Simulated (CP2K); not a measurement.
# GeHOF2 (SMILES [OH][Ge]([F])[F]), step by step, part 2 of 3

CP2K 2026.2. The steps go on from the part before.

## Step 3: A geometry optimisation at AM1 (run 2)

Contents of molecule.xyz:

```xyz
5

O      0.054440     1.187970    -0.077200
Ge    -0.190380    -0.407690     0.636000
F      1.531590    -0.916850     0.878350
F     -0.755000    -1.419840    -0.813090
H      0.876521     1.647153     0.099754
```

Contents of calc.inp:

```
&GLOBAL
 PROJECT calc
 RUN_TYPE GEO_OPT
 PRINT_LEVEL LOW
&END
&FORCE_EVAL
 METHOD QS
 &DFT
  CHARGE 0
  MULTIPLICITY 2
  SPIN_POLARIZED T
  &QS
   METHOD AM1
   EPS_DEFAULT 1.0E-10
   &SE
    &COULOMB
     CUTOFF [angstrom] 50
     RC_RANGE [angstrom] 0
    &END
    &EXCHANGE
     CUTOFF [angstrom] 50
     RC_RANGE [angstrom] 0
    &END
   &END
  &END
  &POISSON
   PERIODIC NONE
   POISSON_SOLVER ANALYTIC
  &END
  &SCF
   SCF_GUESS ATOMIC
   EPS_SCF 1.0E-06
   MAX_SCF 80
   ADDED_MOS 8
   &DIAGONALIZATION
    ALGORITHM STANDARD
   &END
   &MIXING
    METHOD DIRECT_P_MIXING
    ALPHA 0.4
   &END
  &END
  ! extra output
  &PRINT
   &MOMENTS
    PERIODIC F
    REFERENCE COM
    MAX_MOMENT 1
   &END
   &MULLIKEN OFF
   &END
   &HIRSHFELD OFF
   &END
  &END
 &END
 &SUBSYS
  ! vacuum box
  &CELL
   ABC [angstrom] 14.3 15.1 13.7
   PERIODIC NONE
  &END
  &TOPOLOGY
   COORD_FILE_NAME molecule.xyz
   COORD_FILE_FORMAT XYZ
   &CENTER_COORDINATES
   &END
  &END
 &END
&END
&MOTION
 &GEO_OPT
  OPTIMIZER LBFGS
  MAX_ITER 100
  MAX_FORCE 4.5E-04
  RMS_FORCE 3.0E-04
 &END
 &PRINT
  &TRAJECTORY
   &EACH
    GEO_OPT 1
   &END
  &END
  &FORCES ON
   &EACH
    GEO_OPT 1
   &END
  &END
  &RESTART OFF
  &END
  &RESTART_HISTORY OFF
  &END
 &END
&END
```

On the command line:

```
OMP_NUM_THREADS=1 cp2k.psmp calc.inp > calc.out
```

The log of the run:

```text
CP2K| version string:                                       CP2K version 2026.2
 CP2K| Input file name                                                  calc.inp

 GLOBAL| Basis set file name                                           BASIS_SET
 GLOBAL| Potential file name                                           POTENTIAL
 GLOBAL| Coordinate file name                                       molecule.xyz
 GLOBAL| Method name                                                        CP2K
 GLOBAL| Project name                                                       calc
 GLOBAL| Run type                                                        GEO_OPT
 GLOBAL| FFT library                                                       FFTW3
 GLOBAL| Diagonalization library                                       ScaLAPACK
 GLOBAL| Global print level                                                  LOW
 GLOBAL| Total number of message passing processes                             1
 GLOBAL| Number of threads for this process                                    1
 GLOBAL| CPU model name                                                  UNKNOWN

 GENERATE|  Preliminary Number of Bonds generated:                             0
 GENERATE|  Achieved consistency in connectivity generation.

                                   2008 - 2015

 SEMIEMPIRICAL|                             Coulomb Integral cutoff/taper values
 SEMIEMPIRICAL| Cutoff [a.u.]                                             94.486
 SEMIEMPIRICAL| Taper  [a.u.]                                             94.486
 SEMIEMPIRICAL| Range  [a.u.]                                              0.000

 SEMIEMPIRICAL|                            Exchange Integral cutoff/taper values
 SEMIEMPIRICAL| Cutoff [a.u.]                                             94.486
 SEMIEMPIRICAL| Taper  [a.u.]                                             94.486
 SEMIEMPIRICAL| Range  [a.u.]                                              0.000

 *** WARNING in qs_environment.F:2191 :: More ADDED_MOs requested for beta ***
 *** spin than available.                                                  ***

 *** WARNING in qs_environment.F:2210 :: More added MOs requested than     ***
 *** available. The full set of unoccupied MOs will be used. Use           ***
 *** 'ADDED_MOS -1' to always use all available MOs and to get rid of this ***
 *** warning.                                                              ***

 TOTAL NUMBERS AND MAXIMUM NUMBERS

  Total number of            - Atomic kinds:                                   4
                             - Atoms:                                          5
                             - Shell sets:                                     9
                             - Shells:                                         9
                             - Primitive Cartesian functions:                 54
                             - Cartesian basis functions:                     17
                             - Spherical basis functions:                     17

  Maximum angular momentum of the orbital basis functions:                     1

 SCF PARAMETERS         Density guess:                                    ATOMIC
                        --------------------------------------------------------
                        max_scf:                                              80
                        max_scf_history:                                       0
                        max_diis:                                              4
                        --------------------------------------------------------
                        eps_scf:                                        1.00E-06
                        eps_scf_history:                                0.00E+00
                        eps_diis:                                       1.00E-01
                        eps_eigval:                                     1.00E-05
                        --------------------------------------------------------
                        level_shift [a.u.]:                             0.000000
                        added MOs                                         4    5
                        --------------------------------------------------------
                        Mixing method:                           DIRECT_P_MIXING
                        --------------------------------------------------------
                        No outer SCF

 *******************************************************************************
 ***                     STARTING GEOMETRY OPTIMIZATION                      ***
 ***                                 L-BFGS                                  ***
 *******************************************************************************

 L-BFGS| RUNNING THE L-BFGS-B CODE
 L-BFGS| Machine precision = 2.220D-16

 L-BFGS| N =           15    M =            5
 L-BFGS| This problem is unconstrained.

 L-BFGS| At X0         0 variables are exactly at the bounds

 --------------------------
 OPTIMIZATION STEP:      1
 --------------------------

 Extrapolation method: initial_guess

 Spin 1

 Number of electrons:                                                         13
 Number of occupied orbitals:                                                 13
 Number of molecular orbitals:                                                17

 Spin 2

 Number of electrons:                                                         12
 Number of occupied orbitals:                                                 12
 Number of molecular orbitals:                                                17

[... 24 lines left out ...]
  *** SCF run converged in    16 steps ***
[... 77 lines left out ...]
 SE_DIPOLE| Moment [Debye]          0.08100401       3.57950857      -2.36670966
[... 74 lines left out ...]
 OPT| Convergence limit for RMS step size                           0.0015000000
[... 65 lines left out ...]
 SE_DIPOLE| Derivative [a.u.]       0.00000000       0.00000000       0.00000000
[... 77 lines left out ...]
  Heat of formation [kcal/mol]:                              -190.00553909339260
[... 32 lines left out ...]
 OPT| RMS gradient is converged                                               NO
[... 74 lines left out ...]
 OPT| RMS step size is converged                                              NO
[... 71 lines left out ...]
 OPT| Total energy [hartree]                                      -51.0596510276
[... 70 lines left out ...]
 SE_DIPOLE| Dipole type                                             non-periodic
[... 57 lines left out ...]
  Step     Update method      Time    Convergence         Total energy    Change
[... 50 lines left out ...]
 OPT| Convergence limit for maximum gradient                        0.0004500000
[... 73 lines left out ...]
 OPT| Convergence limit for maximum step size                       0.0030000000
[... 65 lines left out ...]
 SE_DIPOLE| Moment [a.u.]           0.27412874       0.00954765      -1.19779900
[... 69 lines left out ...]
  *** SCF run converged in    10 steps ***
[... 38 lines left out ...]
 OPT| Maximum gradient is converged                                           NO
[... 74 lines left out ...]
 OPT| Maximum step size is converged                                          NO
[... 64 lines left out ...]
 SE_DIPOLE| Moment [Debye]          0.77756559       0.02351125      -3.04779263
[... 75 lines left out ...]
  Total energy [eV]:                                        -1389.41528143816345
[... 34 lines left out ...]
 OPT| Convergence limit for RMS gradient                            0.0003000000
[... 75 lines left out ...]
 OPT| Convergence limit for RMS step size                           0.0015000000
[... 65 lines left out ...]
 SE_DIPOLE| Derivative [a.u.]       0.00000000       0.00000000       0.00000000
[... 78 lines left out ...]
  Heat of formation [kcal/mol]:                              -190.72532500270455
[... 55 lines left out ...]
 SE_DIPOLE| Derivative [a.u.]       0.00000000       0.00000000       0.00000000
[... 79 lines left out ...]
  Heat of formation [kcal/mol]:                              -190.78584474917153
[... 32 lines left out ...]
 OPT| RMS gradient is converged                                               NO
[... 73 lines left out ...]
 OPT| RMS step size is converged                                              NO
[... 71 lines left out ...]
 OPT| Total energy [hartree]                                      -51.0602998352
[... 72 lines left out ...]
 SE_DIPOLE| Dipole type                                             non-periodic
[... 57 lines left out ...]
  Step     Update method      Time    Convergence         Total energy    Change
[... 49 lines left out ...]
 OPT| Convergence limit for maximum gradient                        0.0004500000
[... 74 lines left out ...]
 OPT| Convergence limit for maximum step size                       0.0030000000
[... 65 lines left out ...]
 SE_DIPOLE| Moment [a.u.]           0.33770809       0.17779191      -1.03894147
[... 69 lines left out ...]
  *** SCF run converged in    10 steps ***
[... 38 lines left out ...]
 OPT| Maximum gradient is converged                                           NO
[... 74 lines left out ...]
 OPT| Maximum step size is converged                                          NO
[... 65 lines left out ...]
 SE_DIPOLE| Moment [Debye]          0.82143291       0.48361313      -2.57179962
[... 75 lines left out ...]
  Total energy [eV]:                                        -1389.42343202673351
[... 58 lines left out ...]
 SE_DIPOLE| Derivative [a.u.]       0.00000000       0.00000000       0.00000000
[... 76 lines left out ...]
  Heat of formation [kcal/mol]:                              -190.86986267471124
[... 32 lines left out ...]
 OPT| RMS gradient is converged                                              YES
[... 73 lines left out ...]
 OPT| RMS step size is converged                                              NO
[... 70 lines left out ...]
 OPT| Total energy [hartree]                                      -51.0603973207
[... 70 lines left out ...]
 SE_DIPOLE| Dipole type                                             non-periodic
[... 57 lines left out ...]
  Step     Update method      Time    Convergence         Total energy    Change
[... 10 lines left out ...]
  *** SCF run converged in     8 steps ***

  Core-core repulsion energy [eV]:                           1390.94807418087566
  Core Hamiltonian energy [eV]:                             -2383.58459965580096
  Two-electron integral energy [eV]:                         -793.57517016800114
  Electronic energy [eV]:                                   -2780.37218473980147

  Total energy [eV]:                                        -1389.42411055892603

  Atomic reference energy [eV]:                              1381.14705561012852
  Heat of formation [kcal/mol]:                              -190.87343667686767

 SE_DIPOLE| Dipole type                                             non-periodic
 SE_DIPOLE| Moment [a.u.]           0.32839685       0.17951132      -0.99134467
 SE_DIPOLE| Moment [Debye]          0.83470146       0.45627223      -2.51974659
 SE_DIPOLE| Derivative [a.u.]       0.00000000       0.00000000       0.00000000

 ENERGY| Total FORCE_EVAL ( QS ) energy [hartree]            -51.060398761166525

 L-BFGS| At iterate   34    f= -5.10604D+01    |proj g|=  1.33241D-04

 OPT| **************************************************************************
 OPT| Step number                                                             34
 OPT| Optimization method                                                  LBFGS
 OPT| Total energy [hartree]                                      -51.0603987612
 OPT| Effective energy change [hartree]                            -0.0000004069
 OPT| Decrease in energy                                                     YES
 OPT| Used time [s]                                                        0.021
 OPT|
 OPT| Maximum step size                                             0.0018030301
 OPT| Convergence limit for maximum step size                       0.0030000000
 OPT| Maximum step size is converged                                         YES
 OPT|
 OPT| RMS step size                                                 0.0007692941
 OPT| Convergence limit for RMS step size                           0.0015000000
 OPT| RMS step size is converged                                             YES
 OPT|
 OPT| Maximum gradient                                              0.0001332409
 OPT| Convergence limit for maximum gradient                        0.0004500000
 OPT| Maximum gradient is converged                                          YES
 OPT|
 OPT| RMS gradient                                                  0.0000793465
 OPT| Convergence limit for RMS gradient                            0.0003000000
 OPT| RMS gradient is converged                                              YES
 OPT| **************************************************************************
 OPT| Estimated peak process memory after this step [MiB]                    139

 *******************************************************************************
 ***                    GEOMETRY OPTIMIZATION COMPLETED                      ***
 *******************************************************************************

 write_final_structure: Optimization converged, writing XYZ file gladly:
  calc-FINAL-1_34.xyz

 write_final_structure: Optimization converged, writing CIF file gladly:
  calc-FINAL-1_34.cif

 write_final_structure: Done!

                    Reevaluating energy at the minimum

 Extrapolation method: ASPC

 Spin 1

 Number of electrons:                                                         13
 Number of occupied orbitals:                                                 13
 Number of molecular orbitals:                                                17

 Spin 2

 Number of electrons:                                                         12
 Number of occupied orbitals:                                                 12
 Number of molecular orbitals:                                                17

 Number of orbital functions:                                                 17
 Number of independent orbital functions:                                     17

 SCF WAVEFUNCTION OPTIMIZATION

  Step     Update method      Time    Convergence         Total energy    Change
  ------------------------------------------------------------------------------
     1 P_Mix/Diag. 0.40E+00    0.0     0.00000057       -51.0603987612 -5.11E+01

  *** SCF run converged in     1 steps ***

  Core-core repulsion energy [eV]:                           1390.94807418087566
  Core Hamiltonian energy [eV]:                             -2383.58459775195979
  Two-electron integral energy [eV]:                         -793.57517397569870
  Electronic energy [eV]:                                   -2780.37218473980920

  Total energy [eV]:                                        -1389.42411055893353

  Atomic reference energy [eV]:                              1381.14705561012852
  Heat of formation [kcal/mol]:                              -190.87343667703712

 SE_DIPOLE| Dipole type                                             non-periodic
 SE_DIPOLE| Moment [a.u.]           0.32839691       0.17951152      -0.99134487
 SE_DIPOLE| Moment [Debye]          0.83470161       0.45627274      -2.51974708
 SE_DIPOLE| Derivative [a.u.]       0.00000000       0.00000000       0.00000000

 ENERGY| Total FORCE_EVAL ( QS ) energy [hartree]            -51.060398761166510

 MEMORY| Estimated peak process memory [MiB]                                 139

 -------------------------------------------------------------------------------
 -                                                                             -
 -                                T I M I N G                                  -
 -                                                                             -
 -------------------------------------------------------------------------------
 SUBROUTINE                       CALLS  ASD         SELF TIME        TOTAL TIME
                                MAXIMUM       AVERAGE  MAXIMUM  AVERAGE  MAXIMUM
 CP2K                                 1  1.0    0.002    0.002    1.025    1.025
 cp_geo_opt                           1  2.0    0.000    0.000    1.018    1.018
 geoopt_lbfgs                         1  3.0    0.001    0.001    1.018    1.018
 cp_opt_gopt_step                    34  4.0    0.005    0.005    1.011    1.011
 cp_eval_at                          38  5.0    0.004    0.004    1.004    1.004
 qs_forces                           37  6.0    0.002    0.002    0.993    0.993
 qs_energies                         38  6.9    0.001    0.001    0.948    0.948
 scf_env_do_scf                      38  7.9    0.001    0.001    0.853    0.853
 scf_env_do_scf_inner_loop          394  9.0    0.019    0.019    0.852    0.852
 qs_scf_new_mos                     394 10.0    0.004    0.004    0.629    0.629
 calculate_dm_sparse                862 11.0    0.003    0.003    0.459    0.459
 cp_dbcsr_plus_fm_fm_t              862 12.0    0.007    0.007    0.454    0.454
 dbcsr_multiply_generic             862 13.0    0.020    0.020    0.344    0.344
 make_m2s                          1724 14.0    0.011    0.011    0.183    0.183
 rebuild_ks_matrix                  431 10.7    0.001    0.001    0.183    0.183
 -------------------------------------------------------------------------------

 -------------------------------------------------------------------------------
```

Run time: 1.3 s. Hardware: 1 thread of Arm Neoverse V1, shared host.

The path in brief:

```csv
step,energy from the first frame kept (eV),largest force (eV/Å)
1,0.0000,1.4428
3,-0.0544,0.4223
5,-0.0717,0.3231
7,-0.0780,0.3761
9,-0.0803,0.0828
11,-0.0821,0.1926
13,-0.0832,0.0825
15,-0.0852,0.1131
17,-0.0863,0.1094
19,-0.0883,0.1397
21,-0.0894,0.0932
23,-0.0905,0.0793
25,-0.0909,0.0401
27,-0.0914,0.0333
29,-0.0918,0.0415
31,-0.0920,0.0341
33,-0.0921,0.0159
35,-0.0921,0.0103
```

After the run. Bond lengths: O1–Ge2 1.856 Å, Ge2–F3 1.696 Å, Ge2–F4 1.695 Å, O1–H5 0.949 Å. Angles: O1–Ge2–F3 101.5°, O1–Ge2–F4 104.7°, F3–Ge2–F4 102.7°, Ge2–O1–H5 109.0°.

(Part 2 of 3 ends here.)
